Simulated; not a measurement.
**C3H9B2F: molecular dynamics**

The plan is to follow the molecule's vibrations and see whether its bonds hold. The start is relaxed first. Runs: 288 steps of 1 fs under a Nosé-Hoover thermostat at 100 K; 40 steps of 2.5 fs under a Nosé-Hoover thermostat at 100 K. SMILES of the start: BC(C)C(B)F.

Method: RKS B3LYP/STO-3G.

## (1) Starting point

Bond lengths: B1–C2 1.625 Å, C2–C3 1.503 Å, C2–C4 1.556 Å, C4–B5 1.668 Å, C4–F6 1.357 Å, B1–H7 1.132 Å, B1–H8 1.191 Å, C2–H9 1.148 Å, C3–H10 1.139 Å, C3–H11 1.099 Å, C3–H12 1.134 Å, C4–H13 1.071 Å, B5–H14 1.215 Å, B5–H15 1.180 Å. Angles (14 of 24 angles, heavy atoms first): B1–C2–C3 107.0°, B1–C2–C4 114.6°, C3–C2–C4 107.8°, C2–C4–B5 109.0°, C2–C4–F6 112.4°, B5–C4–F6 105.9°, B1–C2–H9 109.8°, C3–C2–H9 106.3°, C4–C2–H9 110.9°, C2–B1–H7 122.9°, C2–B1–H8 115.2°, C2–C3–H10 112.2°, C2–C3–H11 113.0°, C2–C3–H12 113.1°.

As a file:

```xyz
15

B    -0.4449   -1.6755   -0.0690
C     0.0581   -0.2253    0.4647
C     1.4880   -0.3893    0.8993
C     0.0129    0.9075   -0.6004
B    -1.5787    1.2893   -0.9202
F     0.5878    2.0545   -0.1597
H     0.2390   -2.5746   -0.1448
H    -1.5906   -1.7271   -0.3907
H    -0.5328    0.0709    1.4037
H     1.8934    0.5453    1.4082
H     2.1638   -0.6363    0.0686
H     1.6247   -1.1924    1.6875
H     0.3666    0.6003   -1.5635
H    -1.9852    2.4093   -0.6841
H    -2.3241    0.4925   -1.3703
```

## (2) Relaxing the start

input.yaml

```yaml
crystal:
  periodic: [false, false, false]
  atoms:
    - { symbol: B, position_ang: [-0.4449, -1.6755, -0.069] }
    - { symbol: C, position_ang: [0.0581, -0.2253, 0.4647] }
    - { symbol: C, position_ang: [1.488, -0.3893, 0.8993] }
    - { symbol: C, position_ang: [0.0129, 0.9075, -0.6004] }
    - { symbol: B, position_ang: [-1.5787, 1.2893, -0.9202] }
    - { symbol: F, position_ang: [0.5878, 2.0545, -0.1597] }
    - { symbol: H, position_ang: [0.239, -2.5746, -0.1448] }
    - { symbol: H, position_ang: [-1.5906, -1.7271, -0.3907] }
    - { symbol: H, position_ang: [-0.5328, 0.0709, 1.4037] }
    - { symbol: H, position_ang: [1.8934, 0.5453, 1.4082] }
    - { symbol: H, position_ang: [2.1638, -0.6363, 0.0686] }
    - { symbol: H, position_ang: [1.6247, -1.1924, 1.6875] }
    - { symbol: H, position_ang: [0.3666, 0.6003, -1.5635] }
    - { symbol: H, position_ang: [-1.9852, 2.4093, -0.6841] }
    - { symbol: H, position_ang: [-2.3241, 0.4925, -1.3703] }
basis:
  gaussian: { orbitals: STO-3G }
hamiltonian:
  xc: b3lyp
relax:
  f_tol: 0.02
  max_steps: 40
scf:
  lower_state_search: "off"
```

Command:

```console
dft run input.yaml --threads 1 --pin off --max-ram 2048MiB --backend cpu --events-out ev --progress --plain --runs-dir out
```

Log, shortened:

```text
Warning: RAYON_NUM_THREADS=1 ignored (pool sized by the plan → 1); use --threads N
[...]
Functional definition: B3LYP
[...]
597 factors; integrals over basis functions are off by at most 2.3e-5 eV
[...]
mean field -7230.35965223 eV, -265.7108163055 hartree, gradient 2.6e-6 eV, S^2 0.000000; 0 other end points of the search recorded, 0 dependent functions left out
[...]
reference -7230.35985709 eV, -265.7108238343 hartree; 23, 23 occupied and 16, 16 virtual orbitals, 597 factors
relax step   1: F+E_penalty+E_count = -7230.35965223 eV  Δ(F+E_penalty+E_count) = +0.000e0 eV  max|allowed force component| = 5.628e0 eV/Å  Δτ_max = 0.0000 Å  (14 SCF iters, accepted)
[...]
relax step   7: F+E_penalty+E_count = -7231.14894552 eV  Δ(F+E_penalty+E_count) = -5.045e-4 eV  max|allowed force component| = 6.197e-1 eV/Å  Δτ_max = 0.1975 Å  (16 SCF iters, accepted)
[...]
relax step  10: F+E_penalty+E_count = -7231.15561368 eV  Δ(F+E_penalty+E_count) = +2.224e-2 eV  max|allowed force component| = 9.799e-1 eV/Å  Δτ_max = 0.1953 Å  (17 SCF iters, rejected (line search))
[...]
relax step  11: F+E_penalty+E_count = -7231.19829667 eV  Δ(F+E_penalty+E_count) = -2.044e-2 eV  max|allowed force component| = 1.314e-1 eV/Å  Δτ_max = 0.0938 Å  (17 SCF iters, accepted)
[...]
relax step  12: F+E_penalty+E_count = -7231.20601552 eV  Δ(F+E_penalty+E_count) = -7.719e-3 eV  max|allowed force component| = 1.132e-1 eV/Å  Δτ_max = 0.1000 Å  (17 SCF iters, accepted)
[...]
599 factors; integrals over basis functions are off by at most 3.0e-5 eV
[...]
```

## (3) The output, continued: start relaxed

The log, continued:

```text
mean field -7231.21118741 eV, -265.7421096464 hartree, gradient 2.8e-6 eV, S^2 0.000000; 0 other end points of the search recorded, 0 dependent functions left out
the calculation of the forces begins
reference -7231.21139238 eV, -265.7421171788 hartree; 23, 23 occupied and 16, 16 virtual orbitals, 599 factors
relax step  13: F+E_penalty+E_count = -7231.21118741 eV  Δ(F+E_penalty+E_count) = -5.172e-3 eV  max|allowed force component| = 2.889e-1 eV/Å  Δτ_max = 0.1453 Å  (17 SCF iters, accepted)
these checks for a lower state are left out or cut short: stability, starts, cluster_reference, orbital_swaps, neighbouring_geometries, increment
599 factors; integrals over basis functions are off by at most 3.0e-5 eV
mean field -7231.21562005 eV, -265.7422725429 hartree, gradient 2.2e-6 eV, S^2 0.000000; 0 other end points of the search recorded, 0 dependent functions left out
the calculation of the forces begins
reference -7231.21582477 eV, -265.7422800660 hartree; 23, 23 occupied and 16, 16 virtual orbitals, 599 factors
relax step  14: F+E_penalty+E_count = -7231.21562005 eV  Δ(F+E_penalty+E_count) = -4.433e-3 eV  max|allowed force component| = 1.725e-1 eV/Å  Δτ_max = 0.0485 Å  (18 SCF iters, accepted)
these checks for a lower state are left out or cut short: stability, starts, cluster_reference, orbital_swaps, neighbouring_geometries, increment
599 factors; integrals over basis functions are off by at most 3.2e-5 eV
mean field -7231.22033474 eV, -265.7424458046 hartree, gradient 2.6e-6 eV, S^2 0.000000; 0 other end points of the search recorded, 0 dependent functions left out
the calculation of the forces begins
reference -7231.22053880 eV, -265.7424533036 hartree; 23, 23 occupied and 16, 16 virtual orbitals, 599 factors
relax step  15: F+E_penalty+E_count = -7231.22033474 eV  Δ(F+E_penalty+E_count) = -4.715e-3 eV  max|allowed force component| = 5.492e-2 eV/Å  Δτ_max = 0.0950 Å  (17 SCF iters, accepted)
these checks for a lower state are left out or cut short: stability, starts, cluster_reference, orbital_swaps, neighbouring_geometries, increment
600 factors; integrals over basis functions are off by at most 3.5e-5 eV
mean field -7231.21692756 eV, -265.7423205930 hartree, gradient 2.6e-6 eV, S^2 0.000000; 0 other end points of the search recorded, 0 dependent functions left out
the calculation of the forces begins
reference -7231.21713057 eV, -265.7423280533 hartree; 23, 23 occupied and 16, 16 virtual orbitals, 600 factors
relax step  16: F+E_penalty+E_count = -7231.21692756 eV  Δ(F+E_penalty+E_count) = +3.407e-3 eV  max|allowed force component| = 2.334e-1 eV/Å  Δτ_max = 0.0846 Å  (17 SCF iters, rejected (line search))
these checks for a lower state are left out or cut short: stability, starts, cluster_reference, orbital_swaps, neighbouring_geometries, increment
599 factors; integrals over basis functions are off by at most 3.5e-5 eV
mean field evaluation 128: about -7231.2213 eV, gradient 1.0e-6 eV
mean field -7231.22130835 eV, -265.7424815841 hartree, gradient 2.3e-6 eV, S^2 0.000000; 0 other end points of the search recorded, 0 dependent functions left out
the calculation of the forces begins
reference -7231.22151197 eV, -265.7424890669 hartree; 23, 23 occupied and 16, 16 virtual orbitals, 599 factors
relax step  17: F+E_penalty+E_count = -7231.22130835 eV  Δ(F+E_penalty+E_count) = -9.736e-4 eV  max|allowed force component| = 3.813e-2 eV/Å  Δτ_max = 0.0423 Å  (18 SCF iters, accepted)
these checks for a lower state are left out or cut short: stability, starts, cluster_reference, orbital_swaps, neighbouring_geometries, increment
600 factors; integrals over basis functions are off by at most 3.6e-5 eV
mean field -7231.22172057 eV, -265.7424967329 hartree, gradient 2.4e-6 eV, S^2 0.000000; 0 other end points of the search recorded, 0 dependent functions left out
the calculation of the forces begins
reference -7231.22192367 eV, -265.7425041967 hartree; 23, 23 occupied and 16, 16 virtual orbitals, 600 factors
relax step  18: F+E_penalty+E_count = -7231.22172057 eV  Δ(F+E_penalty+E_count) = -4.122e-4 eV  max|allowed force component| = 2.177e-2 eV/Å  Δτ_max = 0.0336 Å  (18 SCF iters, accepted)
these checks for a lower state are left out or cut short: stability, starts, cluster_reference, orbital_swaps, neighbouring_geometries, increment
600 factors; integrals over basis functions are off by at most 3.6e-5 eV
mean field -7231.22172427 eV, -265.7424968689 hartree, gradient 4.5e-6 eV, S^2 0.000000; 0 other end points of the search recorded, 0 dependent functions left out
the calculation of the forces begins
reference -7231.22192732 eV, -265.7425043309 hartree; 23, 23 occupied and 16, 16 virtual orbitals, 600 factors
relax step  19: F+E_penalty+E_count = -7231.22172427 eV  Δ(F+E_penalty+E_count) = -3.701e-6 eV  max|allowed force component| = 4.299e-2 eV/Å  Δτ_max = 0.0074 Å  (12 SCF iters, accepted)
these checks for a lower state are left out or cut short: stability, starts, cluster_reference, orbital_swaps, neighbouring_geometries, increment
600 factors; integrals over basis functions are off by at most 3.7e-5 eV
mean field -7231.22197366 eV, -265.7425060337 hartree, gradient 2.5e-6 eV, S^2 0.000000; 0 other end points of the search recorded, 0 dependent functions left out
the calculation of the forces begins
reference -7231.22217667 eV, -265.7425134943 hartree; 23, 23 occupied and 16, 16 virtual orbitals, 600 factors
relax step  20: F+E_penalty+E_count = -7231.22197366 eV  Δ(F+E_penalty+E_count) = -2.494e-4 eV  max|allowed force component| = 2.228e-2 eV/Å  Δτ_max = 0.0151 Å  (12 SCF iters, accepted)
these checks for a lower state are left out or cut short: stability, starts, cluster_reference, orbital_swaps, neighbouring_geometries, increment
600 factors; integrals over basis functions are off by at most 3.8e-5 eV
mean field -7231.22211200 eV, -265.7425111175 hartree, gradient 2.4e-6 eV, S^2 0.000000; 0 other end points of the search recorded, 0 dependent functions left out
the calculation of the forces begins
reference -7231.22231497 eV, -265.7425185767 hartree; 23, 23 occupied and 16, 16 virtual orbitals, 600 factors
relax step  21: F+E_penalty+E_count = -7231.22211200 eV  Δ(F+E_penalty+E_count) = -1.383e-4 eV  max|allowed force component| = 1.137e-2 eV/Å  Δτ_max = 0.0204 Å  (19 SCF iters, accepted)
these checks for a lower state are left out or cut short: stability, starts, cluster_reference, orbital_swaps, neighbouring_geometries, increment
599 factors; integrals over basis functions are off by at most 4.0e-5 eV
mean field evaluation 160: about -7231.2222 eV, gradient 5.6e-4 eV
mean field -7231.22221322 eV, -265.7425148373 hartree, gradient 2.4e-6 eV, S^2 0.000000; 0 other end points of the search recorded, 0 dependent functions left out
the calculation of the forces begins
reference -7231.22241603 eV, -265.7425222904 hartree; 23, 23 occupied and 16, 16 virtual orbitals, 599 factors
relax step  22: F+E_penalty+E_count = -7231.22221322 eV  Δ(F+E_penalty+E_count) = -1.012e-4 eV  max|allowed force component| = 1.508e-2 eV/Å  Δτ_max = 0.0307 Å  (18 SCF iters, accepted)
Total energy: -7231.22241603 eV, -265.7425222904 hartree
Atom 0 at    -0.671153    -1.437537    -0.069076 Å, force    -0.004758    -0.002008     0.001543 eV/Å
Atom 1 at     0.045333    -0.174942     0.542770 Å, force     0.013900    -0.002654     0.000528 eV/Å
Atom 2 at     1.541988    -0.429131     0.933350 Å, force    -0.009839     0.000286    -0.005540 eV/Å
Atom 3 at     0.027971     1.021884    -0.576997 Å, force    -0.009993    -0.003512     0.004875 eV/Å
Atom 4 at    -1.488853     1.080977    -1.002558 Å, force     0.015080     0.002712    -0.004274 eV/Å
Atom 5 at     0.588939     2.187958    -0.017199 Å, force    -0.000311    -0.003197    -0.003624 eV/Å
Atom 6 at    -0.150241    -2.036516    -0.934608 Å, force    -0.006037     0.002920     0.005662 eV/Å
Atom 7 at    -1.721166    -1.791978     0.321110 Å, force     0.009329     0.002499    -0.005566 eV/Å
Atom 8 at    -0.479757     0.222901     1.429221 Å, force    -0.001853    -0.001678    -0.001422 eV/Å
Atom 9 at     2.018973     0.524449     1.211981 Å, force     0.001593     0.002897     0.000053 eV/Å
Atom 10 at     2.099037    -0.868913     0.092069 Å, force     0.000150     0.000084     0.000530 eV/Å
Atom 11 at     1.606064    -1.114919     1.792873 Å, force    -0.000190    -0.001473     0.002623 eV/Å
Atom 12 at     0.679463     0.654018    -1.409730 Å, force    -0.000934     0.004218     0.001201 eV/Å
Atom 13 at    -2.220631     1.913844    -0.618062 Å, force    -0.003856    -0.004227    -0.001390 eV/Å
Atom 14 at    -1.897967     0.197005    -1.665844 Å, force    -0.002280     0.003131     0.004802 eV/Å
Dipole moment:     0.076652    -0.061488    -0.006975 e Å
Checks for a lower state left out: stability, starts, cluster_reference, orbital_swaps, neighbouring_geometries, increment
```

It took 52 s on 1 thread of Arm Neoverse V2, shared host; peak memory 0.12 GiB.

Relaxation path:

| step | energy from step 1 (eV) | largest force component (eV/Å) |
| --- | --- | --- |
| 1 | 0.0000 | 5.6284 |
| 2 | -0.6702 | 1.5180 |
| 3 | -0.7577 | 0.4177 |
| 4 | -0.7721 | 0.1817 |
| 5 | -0.7772 | 0.1526 |
| 6 | -0.7888 | 0.1166 |
| 7 | -0.7893 | 0.6197 |
| 8 | -0.8121 | 0.2364 |
| 9 | -0.8182 | 0.4972 |
| 10x | -0.7960 | 0.9799 |
| 11 | -0.8386 | 0.1314 |
| 12 | -0.8464 | 0.1132 |
| 13 | -0.8515 | 0.2889 |
| 14 | -0.8560 | 0.1725 |
| 15 | -0.8607 | 0.0549 |
| 16x | -0.8573 | 0.2334 |
| 17 | -0.8617 | 0.0381 |
| 18 | -0.8621 | 0.0218 |
| 19 | -0.8621 | 0.0430 |
| 20 | -0.8623 | 0.0223 |
| 21 | -0.8625 | 0.0114 |
| 22 | -0.8626 | 0.0151 |

Step 1 is the start. 2 steps were tried and not accepted (marked x).

After: Bond lengths: B1–C2 1.575 Å, C2–C3 1.568 Å, C2–C4 1.639 Å, C4–B5 1.576 Å, C4–F6 1.410 Å, B1–H7 1.174 Å, B1–H8 1.175 Å, C2–H9 1.104 Å, C3–H10 1.102 Å, C3–H11 1.101 Å, C3–H12 1.101 Å, C4–H13 1.119 Å, B5–H14 1.173 Å, B5–H15 1.178 Å. Angles (14 of 24 angles, heavy atoms first): B1–C2–C3 113.6°, B1–C2–C4 108.4°, C3–C2–C4 107.4°, C2–C4–B5 102.8°, C2–C4–F6 109.2°, B5–C4–F6 117.3°, B1–C2–H9 112.6°, C3–C2–H9 108.2°, C4–C2–H9 106.3°, C2–B1–H7 119.6°, C2–B1–H8 121.3°, C2–C3–H10 109.6°, C2–C3–H11 111.0°, C2–C3–H12 110.5°.

## (4) Run 1

288 steps of 1 fs under a Nosé-Hoover thermostat at 100 K, from the relaxed start.

input.yaml

```yaml
crystal:
  periodic: [false, false, false]
  atoms:
    - { symbol: B, position_ang: [-0.671153, -1.437537, -0.069076] }
    - { symbol: C, position_ang: [0.045333, -0.174942, 0.54277] }
    - { symbol: C, position_ang: [1.541988, -0.429131, 0.93335] }
    - { symbol: C, position_ang: [0.027971, 1.021884, -0.576997] }
    - { symbol: B, position_ang: [-1.488853, 1.080977, -1.002558] }
    - { symbol: F, position_ang: [0.588939, 2.187958, -0.017199] }
    - { symbol: H, position_ang: [-0.150241, -2.036516, -0.934608] }
    - { symbol: H, position_ang: [-1.721166, -1.791978, 0.32111] }
    - { symbol: H, position_ang: [-0.479757, 0.222901, 1.429221] }
    - { symbol: H, position_ang: [2.018973, 0.524449, 1.211981] }
    - { symbol: H, position_ang: [2.099037, -0.868913, 0.092069] }
    - { symbol: H, position_ang: [1.606064, -1.114919, 1.792873] }
    - { symbol: H, position_ang: [0.679463, 0.654018, -1.40973] }
    - { symbol: H, position_ang: [-2.220631, 1.913844, -0.618062] }
    - { symbol: H, position_ang: [-1.897967, 0.197005, -1.665844] }
basis:
  gaussian: { orbitals: STO-3G }
hamiltonian:
  xc: b3lyp
md:
  timestep: 1.0
  n_steps: 288
  ensemble: nvt_nose_hoover
  temperature: 100.0
  initial_velocities: maxwell_boltzmann
  seed: 464766
  nose_hoover: { tau: 100.0, chain_length: 3 }
scf:
  lower_state_search: "off"
```

Command:

```console
dft run input.yaml --threads 1 --pin off --max-ram 2048MiB --backend cpu --events-out ev --progress --plain --runs-dir out
```

Log, shortened:

```text
Warning: RAYON_NUM_THREADS=1 ignored (pool sized by the plan → 1); use --threads N
[...]
Functional definition: B3LYP
[...]
599 factors; integrals over basis functions are off by at most 1.8e-5 eV
[...]
mean field -7231.22222461 eV, -265.7425152558 hartree, gradient 9.1e-6 eV, S^2 0.000000; 0 other end points of the search recorded, 0 dependent functions left out
[...]
reference -7231.22242755 eV, -265.7425227138 hartree; 23, 23 occupied and 16, 16 virtual orbitals, 599 factors
[...]
md step    60: t =    60.00 fs  T =    58.4 K  F+E_penalty+E_count = -7231.13495043 eV  E_kin = 0.098067 eV  conserved = -7231.05186710 eV  (19 SCF iters)
[...]
md step    78: t =    78.00 fs  T =    67.4 K  F+E_penalty+E_count = -7231.13699198 eV  E_kin = 0.113300 eV  conserved = -7231.05184908 eV  (19 SCF iters)
md step    79: t =    79.00 fs  T =    70.5 K  F+E_penalty+E_count = -7231.14221010 eV  E_kin = 0.118531 eV  conserved = -7231.05263745 eV  (19 SCF iters)
```

## (5) The log goes on: dynamics from the start

The log, continued, shortened:

```text
md step    80: t =    80.00 fs  T =    69.4 K  F+E_penalty+E_count = -7231.13985924 eV  E_kin = 0.116628 eV  conserved = -7231.05300336 eV  (19 SCF iters)
[...]
md step   106: t =   106.00 fs  T =    48.5 K  F+E_penalty+E_count = -7231.08661146 eV  E_kin = 0.081433 eV  conserved = -7231.05122394 eV  (19 SCF iters)
[...]
md step   184: t =   184.00 fs  T =    77.6 K  F+E_penalty+E_count = -7231.09362023 eV  E_kin = 0.130319 eV  conserved = -7231.05219796 eV  (18 SCF iters)
md step   185: t =   185.00 fs  T =    73.7 K  F+E_penalty+E_count = -7231.08637714 eV  E_kin = 0.123909 eV  conserved = -7231.05180771 eV  (18 SCF iters)
md step   186: t =   186.00 fs  T =    68.0 K  F+E_penalty+E_count = -7231.07495210 eV  E_kin = 0.114298 eV  conserved = -7231.05041008 eV  (18 SCF iters)
```

## (6) More of the same log: dynamics from the start

The log, continued, shortened:

```text
md step   187: t =   187.00 fs  T =    71.0 K  F+E_penalty+E_count = -7231.07926854 eV  E_kin = 0.119279 eV  conserved = -7231.05015604 eV  (17 SCF iters)
[...]
md step   208: t =   208.00 fs  T =    67.4 K  F+E_penalty+E_count = -7231.06511741 eV  E_kin = 0.113304 eV  conserved = -7231.05167222 eV  (18 SCF iters)
[...]
Atom 12 at     0.686129     0.684629    -1.451595 Å, force     0.274984    -0.535268     0.174685 eV/Å
Atom 13 at    -2.227538     1.839075    -0.587727 Å, force     0.391645    -0.314730    -0.087216 eV/Å
Atom 14 at    -1.876080     0.114087    -1.583201 Å, force     0.060082    -0.221798    -0.177541 eV/Å
Dipole moment:     0.093494    -0.033650    -0.017900 e Å
Checks for a lower state left out: stability, starts, cluster_reference, orbital_swaps, neighbouring_geometries, increment
```

It took 10 min on 1 thread of Arm Neoverse V2, shared host; peak memory 0.092 GiB.

## (7) The trajectory

One step in 15; energies are changes from step 0:

```
time (fs)  T (K)  potential energy change (meV/atom)  conserved energy change (meV/atom)
      0.0    100                                 0.0                                0.00
     15.0     50                                 5.8                                0.10
     30.0     38                                 7.3                                0.16
     45.0     56                                 5.6                                0.16
     60.0     58                                 5.8                                0.15
     75.0     66                                 5.7                                0.11
     90.0     56                                 7.4                                0.08
    105.0     48                                 9.0                                0.17
    120.0     56                                 8.9                                0.21
    135.0     75                                 7.3                                0.20
    150.0     45                                11.3                                0.21
    165.0     59                                10.0                                0.15
    180.0    105                                 5.3                                0.08
    195.0     60                                10.9                                0.20
    210.0     68                                10.6                                0.24
    225.0     77                                10.1                                0.21
    240.0     83                                10.0                                0.24
    255.0    117                                 6.8                                0.15
    270.0    117                                 7.5                                0.14
    285.0     66                                14.0                                0.28
    288.0     65                                14.1                                0.20
```

time (fs), T (K) and a bar:
```
      0.0        100 ##############################
     13.0         65 ############
     25.0         40 
     38.0         43 ##
     50.0         41 
     63.0         62 ###########
     75.0         66 #############
     88.0         49 #####
    100.0         71 ###############
    113.0         84 ######################
    125.0         75 #################
    138.0         69 ###############
    150.0         45 ##
    163.0         40 
    175.0         83 ######################
    188.0         84 ######################
    200.0         75 ##################
    213.0         83 ######################
    225.0         77 ##################
    238.0         94 ###########################
    250.0         93 ##########################
    263.0         53 #######
    275.0         51 ######
    288.0         65 ############
```


(Part 1 of 2 ends here.)
